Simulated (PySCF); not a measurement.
**NbCl5: singlet, from a trigonal bipyramidal start**

Aim: relax NbCl5 as a singlet from a hand-made trigonal bipyramidal geometry, check by its vibrations whether the end is a minimum, and collect its spectrum and constants.

Method: B3LYP, basis Nb def2-SVP with ECP28, Cl def2-SVP, scalar-relativistic core potentials, no spin–orbit coupling, density fitting; program: PySCF 2.14.0.

## 1. Where the work starts

6 atoms, charge 0, spin multiplicity 1.

Bond lengths: Nb1–Cl2 2.460 Å, Nb1–Cl3 2.460 Å, Nb1–Cl4 2.460 Å, Nb1–Cl5 2.460 Å, Nb1–Cl6 2.460 Å. Angles: Cl2–Nb1–Cl3 180.0°, Cl2–Nb1–Cl4 90.0°, Cl2–Nb1–Cl5 90.0°, Cl2–Nb1–Cl6 90.0°, Cl3–Nb1–Cl4 90.0°, Cl3–Nb1–Cl5 90.0°, Cl3–Nb1–Cl6 90.0°, Cl4–Nb1–Cl5 120.0°, Cl4–Nb1–Cl6 120.0°, Cl5–Nb1–Cl6 120.0°.

```xyz
6
charge 0 multiplicity 1
Nb    0.0000    0.0000    0.0000
Cl    0.0000    0.0000    2.4600
Cl    0.0000    0.0000   -2.4600
Cl    2.4600    0.0000    0.0000
Cl   -1.2300    2.1304    0.0000
Cl   -1.2300   -2.1304    0.0000
```

## 2. Relaxing the singlet from the trigonal bipyramidal start

One driver script runs all steps and calls PySCF; scf.py shows how it sets up the SCF of each step. The optimiser is the driver's own. Before each start the driver seeks the lowest SCF state from one or more starting densities and follows internal instabilities, so scf.py alone need not reach the same state.

The program finds D3h symmetry in the start, which this walk keeps. Threshold on the gradient: 0.0003 Eh/bohr, with a further test on the energy change.

scf.py

```python
from pyscf import gto, scf, dft
mol = gto.M(atom='''
Nb     0.000000    -0.000000    -0.000000
Cl     0.000000    -0.000000     2.460000
Cl    -0.000000     0.000000    -2.460000
Cl     2.459987     0.000011    -0.000000
Cl    -1.230003     2.130406     0.000000
Cl    -1.229984    -2.130417    -0.000000''',
    basis={'Nb': 'def2-SVP', 'Cl': 'def2-SVP'},
    ecp={'Nb': 'def2-SVP'},
    charge=0, spin=0)
mf = dft.RKS(mol, xc='B3LYP')
mf.grids.atom_grid = (50, 194)
aux = {'Nb': 'def2-universal-JKFIT', 'Cl': 'def2-universal-JKFIT'}
mf = mf.density_fit(auxbasis=aux)
mf.kernel()
```

The optimiser's trace:

```
step   energy (Eh)  change (kJ/mol)  largest symmetric gradient (Eh/bohr)
   0  -2357.591119             0.00                               0.04356
   1  -2357.616325           -66.18                               0.02387
   2  -2357.623182           -84.18                               0.00696
   3  -2357.623656           -85.43                               0.00113
   4  -2357.623669           -85.46                               0.00006
```

The walk took 14 s on 4 threads, shared host.

It settles in D3h symmetry, 85.5 kJ/mol below the start, after 4 steps: Nb–Cl 2.292 Å (×3), Nb–Cl 2.337 Å (×2); Cl–Nb–Cl 90.0° (×6), Cl–Nb–Cl 120.0° (×3), Cl–Nb–Cl 180.0°.

## 3. Is it a minimum? Harmonic modes

On the finer grid the gradient is checked again; gradients at displacements of ±0.01 bohr then give force constants and infrared intensities.

Changes to scf.py since step 2:

```diff
@@ -3,6 +3,6 @@
-Nb     0.000000    -0.000000    -0.000000
-Cl     0.000000    -0.000000     2.460000
-Cl    -0.000000     0.000000    -2.460000
-Cl     2.459987     0.000011    -0.000000
-Cl    -1.230003     2.130406     0.000000
-Cl    -1.229984    -2.130417    -0.000000''',
+Nb    -0.000000     0.000000    -0.000000
+Cl     0.000000    -0.000000     2.337660
+Cl    -0.000000     0.000000    -2.337660
+Cl     2.291536     0.000010    -0.000000
+Cl    -1.145777     1.984523     0.000000
+Cl    -1.145759    -1.984534    -0.000000''',
@@ -13 +13 @@
-mf.grids.atom_grid = (50, 194)
+mf.grids.atom_grid = (75, 302)
```

The driver hands on the density of the step before, so the log starts near convergence.

Log of the central SCF (cycles and frontier levels):

```text
init E= -2357.62373083433
  HOMO = -0.324993941216465  LUMO = -0.165526298098901  gap/eV = 4.33934
cycle= 1 E= -2357.62373083399  delta_E= 3.39e-10  |g|= 3.92e-05  |ddm|= 8.67e-05
  HOMO = -0.324990467895407  LUMO = -0.165528365766977  gap/eV = 4.33918
cycle= 2 E= -2357.62373083275  delta_E= 1.24e-09  |g|= 7.42e-05  |ddm|= 0.000149
  HOMO = -0.324992410677323  LUMO = -0.16552471088113  gap/eV = 4.33934
cycle= 3 E= -2357.62373083434  delta_E= -1.59e-09  |g|= 2.36e-05  |ddm|= 9.94e-05
  HOMO = -0.324992646243355  LUMO = -0.165526472759324  gap/eV = 4.33930
cycle= 4 E= -2357.62373083449  delta_E= -1.46e-10  |g|= 4.1e-07  |ddm|= 2.14e-05
  HOMO = -0.324992631959059  LUMO = -0.16552646727217  gap/eV = 4.33930
cycle= 5 E= -2357.62373083449  delta_E= -4.55e-13  |g|= 3.56e-08  |ddm|= 5.79e-07
  HOMO = -0.324992630665265  LUMO = -0.165526467580895  gap/eV = 4.33930
Extra cycle  E= -2357.62373083449  delta_E= -1.36e-12  |g|= 5.48e-08  |ddm|= 1.2e-07
converged SCF energy = -2357.62373083449
```

The whole step took 41 s.

Geometry: D3h; Nb–Cl 2.292 Å (×3), Nb–Cl 2.338 Å (×2); Cl–Nb–Cl 90.0° (×6), Cl–Nb–Cl 120.0° (×3), Cl–Nb–Cl 180.0°.

Modes, for the most abundant isotopes:

| symmetry | ω (cm⁻¹) | IR (km/mol) | μ (u) | type |
| --- | --- | --- | --- | --- |
| e' | 53 | 4.5 | 35.01 | bend |
| e' | 134 | 8.8 | 42.30 | bend |
| a2'' | 177 | 5.5 | 40.83 | bend |
| e'' | 181 | 0.0 | 34.97 | bend |
| a1' | 319 | 0.0 | 34.97 | stretch |
| a1' | 385 | 0.0 | 34.97 | stretch |
| a2'' | 401 | 190 | 47.50 | stretch |
| e' | 426 | 218 | 45.58 | stretch |

All wavenumbers are real: a minimum.

Properties at this point:

- Dipole moment: 0.00 D
- Highest occupied level: -8.84 eV
- Lowest empty level: -4.50 eV
- Rotational constants: 0.0306, 0.02563, 0.02563 cm⁻¹
- Zero-point energy: 17.2 kJ/mol
- Principal polarisabilities: 90.6, 90.6, 109.8 bohr³
- Atomisation energy without zero-point energy: 2018 kJ/mol
- Principal traceless quadrupole moments about the centre of mass: -5.06, 2.53, 2.53 D Å
- Entropy at 298.15 K and 1 bar: 406.2 J/(mol K)
- Heat capacity Cp at 298.15 K: 120.4 J/(mol K)
- Enthalpy at 298.15 K above 0 K: 26.66 kJ/mol
- Rotational symmetry number: 6

Populations by atom (charges in e):

| atom | Mulliken | Löwdin | polar tensor | Mayer order to Nb1 |
| --- | --- | --- | --- | --- |
| Nb1 | 0.58 | -1.04 | 2.59 | – |
| Cl2,3 | -0.14 | 0.17 | -0.59 | 1.30 |
| Cl4,5,6 | -0.10 | 0.23 | -0.47 | 1.34 |

Outer orbital energies (eV). occupied: -10.42, -10.42, -9.76, -9.28, -9.23, -9.23, -8.84, -8.84; empty: -4.50, -4.50, -3.68, -3.68.

Mulliken populations on Nb1 (outside its core potential): s 2.38, p 6.76, d 3.20, f 0.08.

## 4. Would spin polarisation lower it?

At the lowest minimum the closed shell is tested against spin polarisation, on the (50, 194) grid. It is stable.

## 5. What came out

| quantity | value |
| --- | --- |
| minimum | singlet, D3h |
| geometry | Nb–Cl 2.292 Å (×3), Nb–Cl 2.338 Å (×2); Cl–Nb–Cl 90.0° (×6), Cl–Nb–Cl 120.0° (×3), Cl–Nb–Cl 180.0° |
| wavenumbers (cm⁻¹) | 53 (e'), 134 (e'), 177 (a2''), 181 (e''), 319 (a1'), 385 (a1'), 401 (a2''), 426 (e') |
| dipole moment | 0.00 D |
| highest occupied, lowest empty level | -8.84, -4.50 eV |
| polar-tensor charge of Nb1 | +2.59 e |
| zero-point energy | 17.2 kJ/mol |
| entropy at 298.15 K | 406.2 J/(mol K) |
| atomisation energy (no zero-point energy) | 2018 kJ/mol |

**Reading.** The molecule stays D3h, as typed, and the end point is a minimum. The strongest infrared band lies at 426 cm⁻¹ (e', stretch). Nb1 has a polar-tensor charge of +2.6 e (a dipole derivative, not a static charge), yet symmetry cancels the bond dipoles. Only this shape and spin were tried, so other structures or states may lie lower. The soft modes, below some 90 cm⁻¹, carry numerical noise of tens of cm⁻¹, and the entropy with them.

The search up to here took 71 s.
